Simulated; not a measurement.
# RaSi (CsCl type): from the first guess to the electronic structure

Aim: bring RaSi (CsCl type) to zero pressure, then compute its bands, density of states and charges. The start comes from a prototype table, not from a measured structure.

Computed with an electronic-structure code (DFT r²SCAN, scalar-relativistic, plane waves, PAW (the target; the first runs use scalar-relativistic PBE), unless a step's input says otherwise).

### Step 1. Starting point

The structure is cubic, space group Pm-3m (No. 221). The conventional cell has a = 4.289 Å, b = 4.289 Å, c = 4.289 Å, α = 90.00°, β = 90.00°, γ = 90.00°. Around Ra (site symmetry m-3m) lie 8 Si at 3.71 Å. Around Si (site symmetry m-3m) lie 8 Ra at 3.71 Å.

Structure file:

```xyz
2
Lattice="4.2888 0.0000 0.0000 0.0000 4.2888 0.0000 0.0000 0.0000 4.2888" Properties=species:S:1:pos:R:3 pbc="T T T"
Ra    0.0000    0.0000    0.0000
Si    2.1444    2.1444    2.1444
```

### Step 2. At the starting volume (PBE, 6×6×6 mesh)

input.yaml

```yaml
crystal:
  lattice:
    - [4.2888479727, 0.0, 0.0]
    - [0.0, 4.2888479727, 0.0]
    - [0.0, 0.0, 4.2888479727]
  atoms:
    - { symbol: Ra, position: [0.0, 0.0, 0.0] }
    - { symbol: Si, position: [0.5, 0.5, 0.5] }
basis:
  ecutwfc: 600
  ecutrho_ratio: 5
kpoints:
  mp_grid: { grid: [6, 6, 6] }
hamiltonian:
  xc: pbe
scf:
  occupations: { method: gaussian, width: 0.05 }
output:
  forces: true
  stress: true
  eigenvalues: true
```

The program printed (excerpt; [...] marks lines left out):

```text
Warning: RAYON_NUM_THREADS=2 ignored (pool sized by the plan → 2); use --threads N
[...]
Pseudopotentials: kind: paw
Pseudopotential: Ra, paw, valence charge 20, recommended cutoff 540 eV (normal), Ra.paw
Pseudopotential: Si, paw, valence charge 4, recommended cutoff 420 eV (normal), Si.paw
Functional definition: PBE
[...]
Crystal: 2 atoms, lattice volume = 78.890 Å³
Basis set: ecut = 600 eV, 2601 PW (Γ), exchange–correlation on 80×80×80 points (8 copies of the dense FFT grid, shifted against one another)
Bands: 16, of which v1, the nominal top of the filled ones, is band 12 counted from 1 (11 counted from 0)
Symmetry: 48 space group operations
Space group: Pm-3m (ITA 221), of the structure as read, at distance tolerance 4.3e-5 Å
k-points: 20 of 216
[...]
SCF iter   1: F=—  HF=-15993.611308 eV  |F-HF|=—  |Δ(HF+E_count)|=         —  Δρ=1.11e-2  dr2=1.08e-1  ethr=3.10e-3  ⟨swp⟩=7.0  Hψ=2033  notcnv=0
[...]
SCF iter   7: F=-15993.620502 eV  HF=-15993.620502 eV  |F-HF|=1.54e-8  |Δ(HF+E_count)|=   9.80e-8  Δρ=4.54e-6  dr2=1.40e-8  ethr=4.17e-10  ⟨swp⟩=7.8  Hψ=1829  notcnv=0
[...]
SCF converged after 7 iterations
Free energy (F): -15993.620502 eV
[...]
E sigma→0 (E₀):  -15993.617370 eV
Entropy (-TS):   -0.006264 eV (-3.132 meV/atom)
Fermi energy:    7.700425 eV
[...]
--- Forces (eV/Å), atoms counted from 1 ---
  atom   1  Ra    -0.00000000     0.00000000     0.00000000
  atom   2  Si    -0.00000000     0.00000000     0.00000000
[...]
--- Stress (GPa, compression-positive) ---
       -2.818927      -0.000000       0.000000
        0.000000      -2.818927      -0.000000
        0.000000       0.000000      -2.818927
  P = ⅓ Tr σ = -2.8189 GPa (-28.189 kbar)
--- Band table (eV; the first three rows and the last of 20) ---
  k-point 0: bands = ["-56.2219", "-56.2219", "-56.2156", "-56.2156", "-56.2156", "-22.2112", "-3.7490", "-3.7490", "-3.7490", "0.4192", "8.6171", "8.6171", "8.6942", "8.6942", "8.6942", "10.3879"]
[...]
```

It took 2.5 s on 2 threads of an x86-64 CPU, shared host; peak memory 0.51 GiB.

This gives: volume 39.445 Å³/atom, pressure -2.82 GPa, no gap.

### Step 3. Stepping to 38.704 Å³/atom (PBE, 6×6×6 mesh)

input.yaml, as its differences from that of step 2:

```diff
@@ -2,5 +2,5 @@
   lattice:
-    - [4.2888479727, 0.0, 0.0]
-    - [0.0, 4.2888479727, 0.0]
-    - [0.0, 0.0, 4.2888479727]
+    - [4.2618113404, 0.0, 0.0]
+    - [0.0, 4.2618113404, 0.0]
+    - [0.0, 0.0, 4.2618113404]
   atoms:
```

The program printed (excerpt; [...] marks lines left out):

```text
Warning: RAYON_NUM_THREADS=2 ignored (pool sized by the plan → 2); use --threads N
[...]
[... 4 set-up lines as earlier in the session ...]
[...]
Crystal: 2 atoms, lattice volume = 77.407 Å³
Basis set: ecut = 600 eV, 2553 PW (Γ), exchange–correlation on 80×80×80 points (8 copies of the dense FFT grid, shifted against one another)
Bands: 16, of which v1, the nominal top of the filled ones, is band 12 counted from 1 (11 counted from 0)
[... 2 set-up lines as earlier in the session ...]
k-points: 20 of 216
[...]
SCF iter   1: F=—  HF=-15993.636266 eV  |F-HF|=—  |Δ(HF+E_count)|=         —  Δρ=1.12e-2  dr2=1.06e-1  ethr=3.10e-3  ⟨swp⟩=7.2  Hψ=2048  notcnv=0
[...]
SCF iter   7: F=-15993.645105 eV  HF=-15993.645105 eV  |F-HF|=1.27e-8  |Δ(HF+E_count)|=   9.38e-8  Δρ=4.21e-6  dr2=1.17e-8  ethr=4.17e-10  ⟨swp⟩=7.8  Hψ=1821  notcnv=0
[...]
SCF converged after 7 iterations
Free energy (F): -15993.645105 eV
[...]
E sigma→0 (E₀):  -15993.642142 eV
Entropy (-TS):   -0.005926 eV (-2.963 meV/atom)
Fermi energy:    7.896971 eV
[...]
--- Forces (eV/Å), atoms counted from 1 ---
  atom   1  Ra    -0.00000000    -0.00000000     0.00000000
  atom   2  Si     0.00000000     0.00000000     0.00000000
[...]
--- Stress (GPa, compression-positive) ---
       -2.492720       0.000000       0.000000
        0.000000      -2.492720      -0.000000
        0.000000       0.000000      -2.492720
  P = ⅓ Tr σ = -2.4927 GPa (-24.927 kbar)
--- Band table (eV; the first three rows and the last of 20) ---
  k-point 0: bands = ["-55.9800", "-55.9800", "-55.9735", "-55.9735", "-55.9735", "-21.9771", "-3.5109", "-3.5109", "-3.5109", "0.5719", "8.7890", "8.7890", "8.9163", "8.9163", "8.9163", "10.7167"]
[...]
```

It took 2.3 s on 2 threads of an x86-64 CPU, shared host; peak memory 0.51 GiB.

This gives: volume 38.704 Å³/atom, pressure -2.49 GPa, metallic.

### Step 4. Volume 36.769 Å³/atom (PBE, 6×6×6 mesh)

input.yaml, as its differences from that of step 3:

```diff
@@ -2,5 +2,5 @@
   lattice:
-    - [4.2618113404, 0.0, 0.0]
-    - [0.0, 4.2618113404, 0.0]
-    - [0.0, 0.0, 4.2618113404]
+    - [4.1895632926, 0.0, 0.0]
+    - [0.0, 4.1895632926, 0.0]
+    - [0.0, 0.0, 4.1895632926]
   atoms:
```

The program printed (excerpt; [...] marks lines left out):

```text
Warning: RAYON_NUM_THREADS=2 ignored (pool sized by the plan → 2); use --threads N
[...]
[... 4 set-up lines as earlier in the session ...]
[...]
Crystal: 2 atoms, lattice volume = 73.537 Å³
Basis set: ecut = 600 eV, 2517 PW (Γ), exchange–correlation on 80×80×80 points (8 copies of the dense FFT grid, shifted against one another)
Bands: 16, of which v1, the nominal top of the filled ones, is band 12 counted from 1 (11 counted from 0)
[... 1 set-up line as earlier in the session ...]
Space group: Pm-3m (ITA 221), of the structure as read, at distance tolerance 4.2e-5 Å
k-points: 20 of 216
[...]
SCF iter   1: F=—  HF=-15993.685351 eV  |F-HF|=—  |Δ(HF+E_count)|=         —  Δρ=1.14e-2  dr2=1.01e-1  ethr=3.10e-3  ⟨swp⟩=7.5  Hψ=2092  notcnv=0
[...]
SCF iter   7: F=-15993.693334 eV  HF=-15993.693334 eV  |F-HF|=7.36e-9  |Δ(HF+E_count)|=   6.97e-8  Δρ=3.26e-6  dr2=6.83e-9  ethr=4.17e-10  ⟨swp⟩=7.8  Hψ=1803  notcnv=0
[...]
SCF converged after 7 iterations
Free energy (F): -15993.693334 eV
[...]
E sigma→0 (E₀):  -15993.690808 eV
Entropy (-TS):   -0.005051 eV (-2.526 meV/atom)
Fermi energy:    8.447928 eV
[...]
--- Forces (eV/Å), atoms counted from 1 ---
  atom   1  Ra    -0.00000000    -0.00000000     0.00000000
  atom   2  Si     0.00000000    -0.00000000     0.00000000
[...]
--- Stress (GPa, compression-positive) ---
       -1.450626       0.000000       0.000000
        0.000000      -1.450626       0.000000
        0.000000      -0.000000      -1.450626
  P = ⅓ Tr σ = -1.4506 GPa (-14.506 kbar)
--- Band table (eV; the first three rows and the last of 20) ---
  k-point 0: bands = ["-55.3100", "-55.3100", "-55.3030", "-55.3030", "-55.3030", "-21.3307", "-2.8515", "-2.8515", "-2.8515", "1.0001", "9.2663", "9.2663", "9.5403", "9.5403", "9.5403", "11.6423"]
[...]
```

Wall time 2.2 s (2 threads of an x86-64 CPU, shared host); peak memory 0.5 GiB.

Read off: volume 36.769 Å³/atom, pressure -1.45 GPa, metallic.

### Step 5. Stepping to 34.930 Å³/atom (PBE, 6×6×6 mesh)

input.yaml, as its differences from that of step 4:

```diff
@@ -2,5 +2,5 @@
   lattice:
-    - [4.1895632926, 0.0, 0.0]
-    - [0.0, 4.1895632926, 0.0]
-    - [0.0, 0.0, 4.1895632926]
+    - [4.1185400246, 0.0, 0.0]
+    - [0.0, 4.1185400246, 0.0]
+    - [0.0, 0.0, 4.1185400246]
   atoms:
```

The program printed (excerpt; [...] marks lines left out):

```text
Warning: RAYON_NUM_THREADS=2 ignored (pool sized by the plan → 2); use --threads N
[...]
[... 4 set-up lines as earlier in the session ...]
[...]
Crystal: 2 atoms, lattice volume = 69.860 Å³
Basis set: ecut = 600 eV, 2325 PW (Γ), exchange–correlation on 80×80×80 points (8 copies of the dense FFT grid, shifted against one another)
Bands: 16, of which v1, the nominal top of the filled ones, is band 12 counted from 1 (11 counted from 0)
[... 1 set-up line as earlier in the session ...]
Space group: Pm-3m (ITA 221), of the structure as read, at distance tolerance 4.1e-5 Å
k-points: 20 of 216
[...]
SCF iter   1: F=—  HF=-15993.704987 eV  |F-HF|=—  |Δ(HF+E_count)|=         —  Δρ=1.16e-2  dr2=9.53e-2  ethr=3.10e-3  ⟨swp⟩=7.2  Hψ=2033  notcnv=0
[...]
SCF iter   7: F=-15993.712291 eV  HF=-15993.712291 eV  |F-HF|=1.87e-9  |Δ(HF+E_count)|=   5.75e-8  Δρ=2.84e-6  dr2=5.07e-9  ethr=4.17e-10  ⟨swp⟩=7.9  Hψ=1788  notcnv=0
[...]
SCF converged after 7 iterations
Free energy (F): -15993.712291 eV
[...]
E sigma→0 (E₀):  -15993.710085 eV
Entropy (-TS):   -0.004411 eV (-2.205 meV/atom)
Fermi energy:    9.028301 eV
[...]
--- Forces (eV/Å), atoms counted from 1 ---
  atom   1  Ra    -0.00000000     0.00000000    -0.00000000
  atom   2  Si     0.00000000     0.00000000     0.00000000
[...]
--- Stress (GPa, compression-positive) ---
       -0.142323       0.000000       0.000000
        0.000000      -0.142323       0.000000
        0.000000       0.000000      -0.142323
  P = ⅓ Tr σ = -0.1423 GPa (-1.423 kbar)
--- Band table (eV; the first three rows and the last of 20) ---
  k-point 0: bands = ["-54.6160", "-54.6160", "-54.6085", "-54.6085", "-54.6085", "-20.6643", "-2.1687", "-2.1687", "-2.1687", "1.4524", "9.7629", "9.7629", "10.2000", "10.2000", "10.2000", "12.6237"]
[...]
```

Run time: 2.6 s. Hardware: 2 threads of an x86-64 CPU, shared host; peak memory 0.49 GiB.

Result: volume 34.930 Å³/atom, pressure -0.14 GPa, no gap.

### Step 6. First run at r²SCAN

input.yaml, as its differences from that of step 5:

```diff
@@ -12,5 +12,5 @@
 kpoints:
-  mp_grid: { grid: [6, 6, 6] }
+  mp_grid: { grid: [8, 8, 8] }
 hamiltonian:
-  xc: pbe
+  xc: r2scan
 scf:
```

The program printed (excerpt; [...] marks lines left out):

```text
Warning: RAYON_NUM_THREADS=2 ignored (pool sized by the plan → 2); use --threads N
[...]
[... 2 set-up lines as earlier in the session ...]
Pseudopotential: Si, paw, valence charge 4, recommended cutoff 500 eV (meta_gga), Si.paw
Functional definition: r2SCAN
[...]
Crystal: 2 atoms, lattice volume = 69.860 Å³
Basis set: ecut = 600 eV, 2325 PW (Γ), exchange–correlation on 160×160×160 points (64 copies of the dense FFT grid, shifted against one another)
Bands: 16, of which v1, the nominal top of the filled ones, is band 12 counted from 1 (11 counted from 0)
[... 2 set-up lines as earlier in the session ...]
k-points: 35 of 512
[...]
SCF iter   1: F=—  HF=-16006.125556 eV  |F-HF|=—  |Δ(HF+E_count)|=         —  Δρ=1.27e-2  dr2=1.02e-1  dr2_τ=2.05e-3  ethr=4.21e-4  ⟨swp⟩=1.1  Hψ=4420  notcnv=0
[...]
SCF iter   6: F=-16006.307797 eV  HF=-16006.307797 eV  |F-HF|=2.78e-8  |Δ(HF+E_count)|=   2.91e-6  Δρ=8.83e-6  dr2=8.74e-8  dr2_τ=6.71e-10  ethr=4.17e-10  ⟨swp⟩=6.1  Hψ=3463  notcnv=0
[...]
SCF converged after 6 iterations
Free energy (F): -16006.307797 eV
[...]
E sigma→0 (E₀):  -16006.306728 eV
Entropy (-TS):   -0.002138 eV (-1.069 meV/atom)
Fermi energy:    9.080680 eV
[...]
--- Forces (eV/Å), atoms counted from 1 ---
  atom   1  Ra    -0.00000000     0.00000000    -0.00000000
  atom   2  Si    -0.00000000     0.00000000     0.00000000
[...]
--- Stress (GPa, compression-positive) ---
        0.427579       0.000000       0.000000
        0.000000       0.427579       0.000000
        0.000000       0.000000       0.427579
  P = ⅓ Tr σ = 0.4276 GPa (4.276 kbar)
--- Band table (eV; the first three rows and the last of 35) ---
  k-point 0: bands = ["-56.0222", "-56.0222", "-56.0126", "-56.0126", "-56.0126", "-21.5857", "-2.6956", "-2.6956", "-2.6956", "1.1065", "10.0045", "10.0045", "10.2812", "10.2812", "10.2812", "13.4060"]
[...]
```

Run time: 6.7 s. Hardware: 2 threads of an x86-64 CPU, shared host; peak memory 0.78 GiB.

This gives: volume 34.930 Å³/atom, pressure 0.43 GPa, metallic.

### Step 7. Volume 35.070 Å³/atom

input.yaml, as its differences from that of step 6:

```diff
@@ -2,5 +2,5 @@
   lattice:
-    - [4.1185400246, 0.0, 0.0]
-    - [0.0, 4.1185400246, 0.0]
-    - [0.0, 0.0, 4.1185400246]
+    - [4.1240241057, 0.0, 0.0]
+    - [0.0, 4.1240241057, 0.0]
+    - [0.0, 0.0, 4.1240241057]
   atoms:
```

The program printed (excerpt; [...] marks lines left out):

```text
Warning: RAYON_NUM_THREADS=2 ignored (pool sized by the plan → 2); use --threads N
[...]
[... 4 set-up lines as earlier in the session ...]
[...]
Crystal: 2 atoms, lattice volume = 70.140 Å³
Basis set: ecut = 600 eV, 2325 PW (Γ), exchange–correlation on 160×160×160 points (64 copies of the dense FFT grid, shifted against one another)
Bands: 16, of which v1, the nominal top of the filled ones, is band 12 counted from 1 (11 counted from 0)
[... 2 set-up lines as earlier in the session ...]
k-points: 35 of 512
[...]
SCF iter   1: F=—  HF=-16006.126432 eV  |F-HF|=—  |Δ(HF+E_count)|=         —  Δρ=1.27e-2  dr2=1.02e-1  dr2_τ=2.03e-3  ethr=4.22e-4  ⟨swp⟩=1.1  Hψ=4397  notcnv=0
[...]
SCF iter   6: F=-16006.308434 eV  HF=-16006.308434 eV  |F-HF|=2.96e-8  |Δ(HF+E_count)|=   2.93e-6  Δρ=8.91e-6  dr2=8.85e-8  dr2_τ=6.92e-10  ethr=4.17e-10  ⟨swp⟩=6.1  Hψ=3482  notcnv=0
[...]
SCF converged after 6 iterations
Free energy (F): -16006.308434 eV
[...]
E sigma→0 (E₀):  -16006.307392 eV
Entropy (-TS):   -0.002085 eV (-1.043 meV/atom)
Fermi energy:    9.034656 eV
[...]
--- Forces (eV/Å), atoms counted from 1 ---
  atom   1  Ra    -0.00000000     0.00000000     0.00000000
  atom   2  Si     0.00000000     0.00000000     0.00000000
[...]
--- Stress (GPa, compression-positive) ---
        0.301492      -0.000000       0.000000
        0.000000       0.301492      -0.000000
        0.000000      -0.000000       0.301492
  P = ⅓ Tr σ = 0.3015 GPa (3.015 kbar)
--- Band table (eV; the first three rows and the last of 35) ---
  k-point 0: bands = ["-56.0779", "-56.0779", "-56.0684", "-56.0684", "-56.0684", "-21.6388", "-2.7501", "-2.7501", "-2.7501", "1.0705", "9.9650", "9.9650", "10.2281", "10.2281", "10.2281", "13.3249"]
[...]
```

Wall time 12 s (2 threads of an x86-64 CPU, shared host); peak memory 0.78 GiB.

This gives: volume 35.070 Å³/atom, pressure 0.30 GPa, a metal on this mesh.

### Step 8. Volume 35.417 Å³/atom

input.yaml, as its differences from that of step 7:

```diff
@@ -2,5 +2,5 @@
   lattice:
-    - [4.1240241057, 0.0, 0.0]
-    - [0.0, 4.1240241057, 0.0]
-    - [0.0, 0.0, 4.1240241057]
+    - [4.1375823014, 0.0, 0.0]
+    - [0.0, 4.1375823014, 0.0]
+    - [0.0, 0.0, 4.1375823014]
   atoms:
```

The program printed (excerpt; [...] marks lines left out):

```text
Warning: RAYON_NUM_THREADS=2 ignored (pool sized by the plan → 2); use --threads N
[...]
[... 4 set-up lines as earlier in the session ...]
[...]
Crystal: 2 atoms, lattice volume = 70.834 Å³
Basis set: ecut = 600 eV, 2373 PW (Γ), exchange–correlation on 160×160×160 points (64 copies of the dense FFT grid, shifted against one another)
Bands: 16, of which v1, the nominal top of the filled ones, is band 12 counted from 1 (11 counted from 0)
[... 2 set-up lines as earlier in the session ...]
k-points: 35 of 512
[...]
SCF iter   1: F=—  HF=-16006.127660 eV  |F-HF|=—  |Δ(HF+E_count)|=         —  Δρ=1.27e-2  dr2=1.02e-1  dr2_τ=1.99e-3  ethr=4.25e-4  ⟨swp⟩=1.1  Hψ=4400  notcnv=0
[...]
SCF iter   6: F=-16006.309077 eV  HF=-16006.309077 eV  |F-HF|=2.90e-8  |Δ(HF+E_count)|=   2.83e-6  Δρ=8.67e-6  dr2=8.51e-8  dr2_τ=6.51e-10  ethr=4.17e-10  ⟨swp⟩=6.2  Hψ=3510  notcnv=0
[...]
SCF converged after 6 iterations
Free energy (F): -16006.309077 eV
[...]
E sigma→0 (E₀):  -16006.308094 eV
Entropy (-TS):   -0.001967 eV (-0.983 meV/atom)
Fermi energy:    8.922255 eV
[...]
--- Forces (eV/Å), atoms counted from 1 ---
  atom   1  Ra    -0.00000000    -0.00000000    -0.00000000
  atom   2  Si    -0.00000000     0.00000000     0.00000000
[...]
--- Stress (GPa, compression-positive) ---
       -0.002456      -0.000000       0.000000
       -0.000000      -0.002456       0.000000
        0.000000       0.000000      -0.002456
  P = ⅓ Tr σ = -0.0025 GPa (-0.025 kbar)
--- Band table (eV; the first three rows and the last of 35) ---
  k-point 0: bands = ["-56.2146", "-56.2146", "-56.2052", "-56.2052", "-56.2052", "-21.7693", "-2.8840", "-2.8840", "-2.8840", "0.9825", "9.8680", "9.8680", "10.0981", "10.0981", "10.0981", "13.1264"]
[...]
```

It took 7.7 s on 2 threads of an x86-64 CPU, shared host; peak memory 0.78 GiB.

Result: volume 35.417 Å³/atom, pressure 0.00 GPa, metallic.

### Step 9. Pressure against volume so far

| step | level | mesh | relaxed | volume (Å³/atom) | pressure (GPa) |
| --- | --- | --- | --- | --- | --- |
| 2 | PBE | 6×6×6 | nothing | 39.445 | -2.82 |
| 3 | PBE | 6×6×6 | nothing | 38.704 | -2.49 |
| 4 | PBE | 6×6×6 | nothing | 36.769 | -1.45 |
| 5 | PBE | 6×6×6 | nothing | 34.930 | -0.14 |
| 6 | r²SCAN | 8×8×8 | nothing | 34.930 | 0.43 |
| 7 | r²SCAN | 8×8×8 | nothing | 35.070 | 0.30 |
| 8 | r²SCAN | 8×8×8 | nothing | 35.417 | 0.00 |

How the cell compares, before and after:

| cell as typed | before | after | change |
| --- | --- | --- | --- |
| a (Å) | 4.289 | 4.138 | -3.5 % |
| b (Å) | 4.289 | 4.138 | -3.5 % |
| c (Å) | 4.289 | 4.138 | -3.5 % |
| volume (Å³/atom) | 39.445 | 35.417 | -10.2 % |
| shortest distance (Å) | 3.714 | 3.583 | -3.5 % |
| space group | Pm-3m | Pm-3m | same |

(Part 1 of 2 ends here.)
